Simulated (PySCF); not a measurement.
# C4H3F3O2P−: a tour of settings, part 2 of 2

PySCF 2.14.0. Atoms count from 0. Earlier steps stand in the parts before.

## 6. NMR shieldings: wB97X-D/6-31++G**

What the job is given:

```
{"job": {"kind": "nmr", "xc": "wB97X-D", "basis": "6-31++G**", "pop": false}, "charge": -1, "multiplicity": 1}
C      2.809269     0.240254    -0.462508
C      1.469363    -0.066579     0.001634
C      0.346918    -0.302426     0.362389
P     -1.282277    -0.732259     0.994244
O     -1.613623    -2.145882     0.714550
O     -1.528089    -0.122477     2.318595
C     -2.205558     0.325827    -0.287334
F     -1.927369     1.645590    -0.244158
F     -1.998958    -0.028231    -1.572989
F     -3.535686     0.230046    -0.094536
H      2.768030     0.654659    -1.470875
H      3.277971     0.968559     0.200962
H      3.415619    -0.666595    -0.477702
```

Method: GIAO wB97X-D/6-31++G** NMR shielding, non-relativistic, gas phase.

The log of the run:

```text
coarse grid: 13264 points
cycle   1  E = -945.0516264176  dE =  2.035e+00  |g| = 1.463e+00  |ddm| = 1.150e+02
cycle   2  E = -944.6352252147  dE =  4.164e-01  |g| = 2.156e+00  |ddm| = 6.233e+00
cycle   3  E = -945.4842375987  dE = -8.490e-01  |g| = 1.516e-01  |ddm| = 4.375e+00
cycle   4  E = -945.4876009042  dE = -3.363e-03  |g| = 9.757e-02  |ddm| = 5.170e-01
cycle   5  E = -945.4894896061  dE = -1.889e-03  |g| = 2.186e-02  |ddm| = 1.250e-01
cycle   6  E = -945.4895991079  dE = -1.095e-04  |g| = 8.240e-03  |ddm| = 5.155e-02
cycle   7  E = -945.4896160775  dE = -1.697e-05  |g| = 2.580e-03  |ddm| = 1.843e-02
cycle   8  E = -945.4896178666  dE = -1.789e-06  |g| = 5.075e-04  |ddm| = 8.257e-03
final grid: 130104 points
cycle   9  E = -945.4397364356  dE = -1.363e-04  |g| = 9.632e-03  |ddm| = 2.334e-01
cycle  10  E = -945.4397376486  dE = -1.213e-06  |g| = 1.043e-02  |ddm| = 3.082e-02
cycle  11  E = -945.4397536211  dE = -1.597e-05  |g| = 8.793e-04  |ddm| = 8.022e-03
cycle  12  E = -945.4397537425  dE = -1.214e-07  |g| = 6.102e-04  |ddm| = 3.114e-03
cycle  13  E = -945.4397538153  dE = -7.282e-08  |g| = 1.985e-04  |ddm| = 1.199e-03
cycle  14  E = -945.4397538236  dE = -8.263e-09  |g| = 2.692e-05  |ddm| = 3.431e-04
cycle  15  E = -945.4397538238  dE = -2.358e-10  |g| = 2.015e-05  |ddm| = 1.207e-04
converged SCF energy = -945.4397538238

GIAO shielding tensors (ppm)
atom      isotropic    diamagn.    paramagn.     s11        s22        s33       span
  0 C      192.822     242.061     -49.239    186.036    186.131    206.300     20.265
  1 C      118.761     273.519    -154.758     41.600     54.970    259.712    218.112
  2 C      113.645     271.093    -157.448     29.518     36.372    275.045    245.528
  3 P      404.215     949.054    -544.838    276.737    338.340    597.569    320.832
  4 O      200.991     400.577    -199.585    134.641    211.599    256.734    122.092
  5 O      201.255     400.609    -199.354    135.329    211.753    256.682    121.354
  6 C       69.358     253.643    -184.285     65.283     69.950     72.841      7.559
  7 F      278.547     474.114    -195.567    193.370    280.539    361.732    168.362
  8 F      278.680     474.162    -195.483    193.542    280.720    361.778    168.237
  9 F      288.162     463.307    -175.145    198.734    300.161    365.591    166.858
 10 H       30.248      29.785       0.463     25.130     29.086     36.527     11.398
 11 H       30.246      29.119       1.128     25.186     28.763     36.789     11.603
 12 H       30.263      28.853       1.410     25.239     28.720     36.831     11.592
```

Run time: 2.1 min. Hardware: 1 thread, shared host.

The references, computed at this level on geometries of the same kind, shield at (ppm): 1H TMS 31.97, 13C TMS 198.9, 19F CFCl3 203.1, 17O H2O 338.7, 31P PH3 626.5. Their shielding less the atom's gives the shift. The references are single molecules in the gas phase, so shifts against H2O, NH3, PH3, H3PO4 or CFCl3 are not on the usual liquid scales and can be off by tens of ppm. Atoms listed in one row are averaged.

```tsv
atoms	environment	σ (ppm)	δ (ppm)
C6	CF3 carbon	69.4	129.5
C2	alkyne carbon	113.6	85.2
C1	alkyne carbon	118.8	80.1
C0	propargylic methyl carbon	192.8	6.0
H10, H11, H12	hydrogen on a propargylic methyl carbon	30.25	1.72
P3	phosphorus bonded to 2 C, 2 O	404.2	222.3
O4, O5	oxygen of a delocalised unit	201.1	137.6
F7, F8, F9	fluorine of a CF3 group	281.8	-78.7
```

## 7. Run by run: spin-spin couplings

Couplings (Hz), each a mean over the pairs like the one named, with basis size and wall time:

```tsv
run	C6–F7	P3–C6	C0–H10	C2–P3	F7–F8	P3–O4	P3–F7	functions	time
PBE0/6-31++G**	-289.1	161.5	147.9	125.7	118.3	109.7	66.3	202	2 min
LDA/cc-pVDZ in benzene	-347.3	130.1	123.9	99.2	80.1	146.5	82.5	159	24 s
```

## 8. Side by side: electronic excitations

Excitations and ground-state properties, with basis size and wall time:

```tsv
run	lowest singlet (eV)	brightest (eV)	f	gap (eV)	α (Å³)	functions	time
B3LYP/6-311G**	5.42	6.65	0.078	6.39	10.25	206	95 s
PBE0/pcSseg-1	5.59	5.59	0.002	6.98	10.13	192	92 s
```

## 9. Results

What follows sums up all 2 parts.

```
                                                                     quantity                         value
                               largest coupling of the table (PBE0/6-31++G**)      1J(C,F) C6–F7, -289.1 Hz
                                              lowest singlet (B3LYP/6-311G**)   5.42 eV (229 nm), f = 0.002
                                     brightest single state of those computed  state 11, 6.65 eV, f = 0.078
                                                               lowest triplet                       5.08 eV
                                   13C shifts against TMS (wB97X-D/6-31++G**)    129.5, 85.2, 80.1, 6.0 ppm
   1H shifts against TMS (wB97X-D/6-31++G**, means over atoms taken as alike)                      1.72 ppm
                                   31P shifts against PH3 (wB97X-D/6-31++G**)                     222.3 ppm
  17O shifts against H2O (wB97X-D/6-31++G**, means over atoms taken as alike)                     137.6 ppm
19F shifts against CFCl3 (wB97X-D/6-31++G**, means over atoms taken as alike)                     -78.7 ppm
                                      range of J(C6,F7), mean over like pairs           -347.3 to -289.1 Hz
                                                  range of the lowest singlet               5.42 to 5.59 eV
```

Single values in the summary come from the first run of each kind that ended normally (PBE0/6-31++G**; B3LYP/6-311G**; wB97X-D/6-31++G**), which need not be the best level. Of the pairs tabulated at PBE0/6-31++G**, C6–F7 (mean over like pairs) couples most strongly (-289.1 Hz; Fermi contact -269.7 Hz). Density functionals describe couplings to fluorine poorly, F–F couplings above all, so those rows are rough. The lowest singlet, at 5.42 eV, is HOMO→LUMO+1 0.87 and is weak; of the 12 states computed, the strongest absorption comes from state 11 at 6.65 eV. The lowest triplet lies 0.34 eV below the lowest singlet. The lowest singlet lies above −ε(HOMO); no detachment energy was computed, so the anion's states may not be bound. The basis of B3LYP/6-311G** has no diffuse functions, so Rydberg states are missing and the high states are unreliable. At wB97X-D/6-31++G**: The widest tensor belongs to P3: span 321 ppm, with a paramagnetic part of -545 ppm. The coupling C6–F7, as a mean over pairs of its kind, runs from -347.3 Hz (LDA/cc-pVDZ in benzene) to -289.1 Hz (PBE0/6-31++G**). The lowest singlet runs from 5.42 eV (B3LYP/6-311G**) to 5.59 eV (PBE0/pcSseg-1), while the orbital gap spans 6.39 to 6.98 eV. The lowest state need not be the same one in every run. The runs solved for a few states only, so the brightest column depends on that window. Couplings from bases without tight functions are rough.
